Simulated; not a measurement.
# YHCl2O (SMILES [OH][Y]([Cl])[Cl]) at 6 levels

Aim: a comparison of 6 runs (HF/STO-3G, HF/3-21G, wB97X/3-21G, PBE/def2-TZVP, CCSDT(Q)/B/STO-6G, CCSD(T)/3-21G) of YHCl2O. 

The results are computed with an electronic-structure code.

6 further runs of the same task are left out: 3 for a known fault of the program, 3 set aside as unsound or not needed.

## 1. Starting point

YHCl2O: 5 atoms, total charge 0, spin state singlet. As SMILES, `[OH][Y]([Cl])[Cl]`. The coordinates come from a PBE0-D4/def2-TZVP relaxation. This is one conformer, not always the lowest.

Bond lengths: O1–Y2 1.980 Å, Y2–Cl3 2.463 Å, Y2–Cl4 2.463 Å, O1–H5 0.953 Å. Angles: O1–Y2–Cl3 118.9°, O1–Y2–Cl4 118.9°, Cl3–Y2–Cl4 122.2°, Y2–O1–H5 179.9°.

## 2. Energy and forces at HF/STO-3G (run 1)

The input, job.yaml:

```yaml
crystal:
  periodic: [false, false, false]
  atoms:
    - {symbol: O, position_ang: [-1.112200, 0.946200, 0.200300]}
    - {symbol: "Y", position_ang: [0.382200, -0.324800, -0.070300]}
    - {symbol: Cl, position_ang: [2.690300, 0.458400, 0.284200]}
    - {symbol: Cl, position_ang: [-0.128800, -2.637500, -0.746100]}
    - {symbol: H, position_ang: [-1.831600, 1.557700, 0.331900]}
basis:
  gaussian: {orbitals: STO-3G}
hamiltonian: {xc: hf}
accuracy: high
output: {forces: true, orbitals: {seedname: orbitals}}
```

Run with:

```sh
$ dft run job.yaml --threads 1 --pin off --max-ram 2610MiB --events-out events.jsonl --progress --plain --runs-dir runs
```

Output:

```text
Warning: RAYON_NUM_THREADS=1 ignored (pool sized by the plan → 1); use --threads N
Functional definition: HF
  name "HF"
  exchange = exact_x
  correlation = 0
957 factors; integrals over basis functions are off by at most 6.6e-9 eV
mean field evaluation 1: about -116500.6177 eV, gradient 2.5e1 eV
mean field evaluation 2: about -116500.6627 eV, gradient 2.5e1 eV
mean field evaluation 4: about -116503.3300 eV, gradient 2.0e0 eV
mean field evaluation 8: about -116503.3479 eV, gradient 2.3e-2 eV
mean field -116503.34785856 eV, -4281.4190649966 hartree, gradient 1.6e-8 eV, S^2 0.000000; 0 other end points of the search recorded, 0 dependent functions left out
the calculation of the forces begins
reference -116503.34785856 eV, -4281.4190649966 hartree; 41, 41 occupied and 10, 10 virtual orbitals, 957 factors
Total energy: -116503.34785856 eV, -4281.4190649966 hartree
Atom 0 at    -1.112200     0.946200     0.200300 Å, force     1.532565    -1.303832    -0.276676 eV/Å
Atom 1 at     0.382200    -0.324800    -0.070300 Å, force    -0.629653     0.535714     0.113662 eV/Å
Atom 2 at     2.690300     0.458400     0.284200 Å, force     0.247588     0.048699     0.027742 eV/Å
Atom 3 at    -0.128800    -2.637500    -0.746100 Å, force    -0.018537    -0.243391    -0.069472 eV/Å
Atom 4 at    -1.831600     1.557700     0.331900 Å, force    -1.131962     0.962810     0.204744 eV/Å
Dipole moment:    -0.605973     0.515932     0.107657 e Å
```

It took 2.8 s on 1 thread of Arm Neoverse V1, shared host; peak memory 0.27 GiB.

## 3. Energy and forces at HF/3-21G (run 2)

Edit job.yaml of step 2 so:

```diff
@@ -9,4 +9,6 @@
 basis:
-  gaussian: {orbitals: STO-3G}
-hamiltonian: {xc: hf}
+  gaussian:
+    orbitals: 3-21G-spherical.json
+hamiltonian:
+  xc: hf
 accuracy: high
```

The basis set 3-21G is read from a file made from the Basis Set Exchange's data (not shown).

Run with:

```sh
$ dft run job.yaml --threads 1 --pin off --max-ram 2610MiB --events-out events.jsonl --progress --plain --runs-dir runs
```

Output, shortened:

```text
Warning: RAYON_NUM_THREADS=1 ignored (pool sized by the plan → 1); use --threads N
[... 2 set-up lines as earlier in the session ...]
[...]
1536 factors; integrals over basis functions are off by at most 5.0e-9 eV
[...]
mean field -117161.16395415 eV, -4305.5933606257 hartree, gradient 8.3e-8 eV, S^2 0.000000; 0 other end points of the search recorded, 0 dependent functions left out
[...]
reference -117161.16395415 eV, -4305.5933606257 hartree; 41, 41 occupied and 32, 32 virtual orbitals, 1536 factors
Total energy: -117161.16395415 eV, -4305.5933606257 hartree
Atom 0 at    -1.112200     0.946200     0.200300 Å, force     1.205620    -1.025942    -0.217088 eV/Å
Atom 1 at     0.382200    -0.324800    -0.070300 Å, force    -1.859932     1.582863     0.334572 eV/Å
Atom 2 at     2.690300     0.458400     0.284200 Å, force     1.084203     0.409256     0.178063 eV/Å
Atom 3 at    -0.128800    -2.637500    -0.746100 Å, force    -0.282609    -1.091658    -0.321439 eV/Å
Atom 4 at    -1.831600     1.557700     0.331900 Å, force    -0.147282     0.125481     0.025892 eV/Å
Dipole moment:    -0.762026     0.648695     0.135794 e Å
```

Wall time 4.8 s (1 thread of Arm Neoverse V1, shared host); peak memory 0.27 GiB.

Runs 3 to 5 aren't shown in full; the table further down has their settings and results.

## 4. Energy and gradient at CCSD(T)/3-21G (run 6)

The input, run.yaml:

```yaml
crystal:
  periodic: [false, false, false]
  atoms:
    - symbol: O
      position_ang: [-1.112200, 0.946200, 0.200300]
    - symbol: Y
      position_ang: [0.382200, -0.324800, -0.070300]
    - symbol: Cl
      position_ang: [2.690300, 0.458400, 0.284200]
    - symbol: Cl
      position_ang: [-0.128800, -2.637500, -0.746100]
    - symbol: H
      position_ang: [-1.831600, 1.557700, 0.331900]
basis:
  gaussian:
    orbitals: 3-21G-spherical.json
correlation:
  method: ccsd_t
  frozen_orbitals: {Cl: 5, H: 0, O: 1, "Y": 14}
accuracy: high
scf:
  omitted_lower_state_checks: [cluster_reference, increment]
output: {forces: true, orbitals: {seedname: orbitals}}
```

The basis set 3-21G is read from a file made from the Basis Set Exchange's data (not shown).

Run with:

```sh
$ dft run run.yaml --threads 1 --pin off --max-ram 2610MiB --events-out events.jsonl --progress --plain --runs-dir runs
```

Output:

```text
Warning: RAYON_NUM_THREADS=1 ignored (pool sized by the plan → 1); use --threads N
[... 12 lines left out ...]
25 core orbitals not correlated: weight in the atoms' cores, before any rotation towards them, 1.000 or more for the frozen orbitals, at most 0.000 for the correlated occupied ones
[... 24 lines left out ...]
Total energy: -117171.71288027 eV, -4305.9810265105 hartree
[... 5 lines left out ...]
Dipole moment:    -0.794650     0.676410     0.141869 e Å
Checks for a lower state left out: cluster_reference, increment
```

It took 29 s on 1 thread of Arm Neoverse V1, shared host; peak memory 0.34 GiB.

## 5. Overview of the runs

```csv
run,level,core potential,frozen core orbitals,energy (Eh),dipole moment (D),HOMO energy (eV),LUMO energy (eV),wall time
1,HF/STO-3G,none,–,-4281.419065,3.86,-9.70,2.88,2.8 s
2,HF/3-21G,none,–,-4305.593361,4.85,-11.89,-0.02,4.8 s
3,wB97X/3-21G,none,–,-4309.312231,5.11,-10.91,-0.53,53 s
4,PBE/def2-TZVP (core potential),def2-TZVP,–,-1034.406779,3.15,-7.29,-3.14,23 s
5,CCSDT(Q)/B/STO-6G (sfX2C),none,25,-4352.705869,4.14,-9.83,2.82,4 min
6,CCSD(T)/3-21G,none,25,-4305.981027,5.06,-11.89,-0.02,29 s
```

## 6. What came out

| quantity | value |
| --- | --- |
| run 6: total energy | -4305.98103 Eh |
| run 6: dipole moment (correlated density) | 5.06 D |
| run 6: HOMO energy (Hartree–Fock orbitals) | -11.89 eV |
| run 6: LUMO energy (Hartree–Fock orbitals) | -0.02 eV |
| run 6: HOMO–LUMO gap (Hartree–Fock orbitals) | 11.87 eV |
| run 6: correlation energy (25 core orbitals frozen) | -387.7 mEh |
| run 6: (T) correction | -8.84 mEh |
| run 6: T1 diagnostic | 0.015 |
| run 6: largest force on an atom | 2.419 eV/Å |

What this shows: The dipole moment (its size) runs from 3.15 D (PBE/def2-TZVP) to 5.11 D (wB97X/3-21G). The two ends differ in method and basis and core potential. Over runs 1, 2, 3, 4 the HOMO–LUMO gap runs from 4.15 eV (PBE/def2-TZVP) to 12.58 eV (HF/STO-3G). Totals of different functionals can't be ranked against each other. Some runs of one species differ in core potentials or relativity; totals across that change don't compare. In runs 1, 5 the basis is minimal, so the values are rough. In runs 1, 2, 3, 6 relativity is left out where basis or elements ask for it. All runs together took 5.8 min, the longest 4 min.
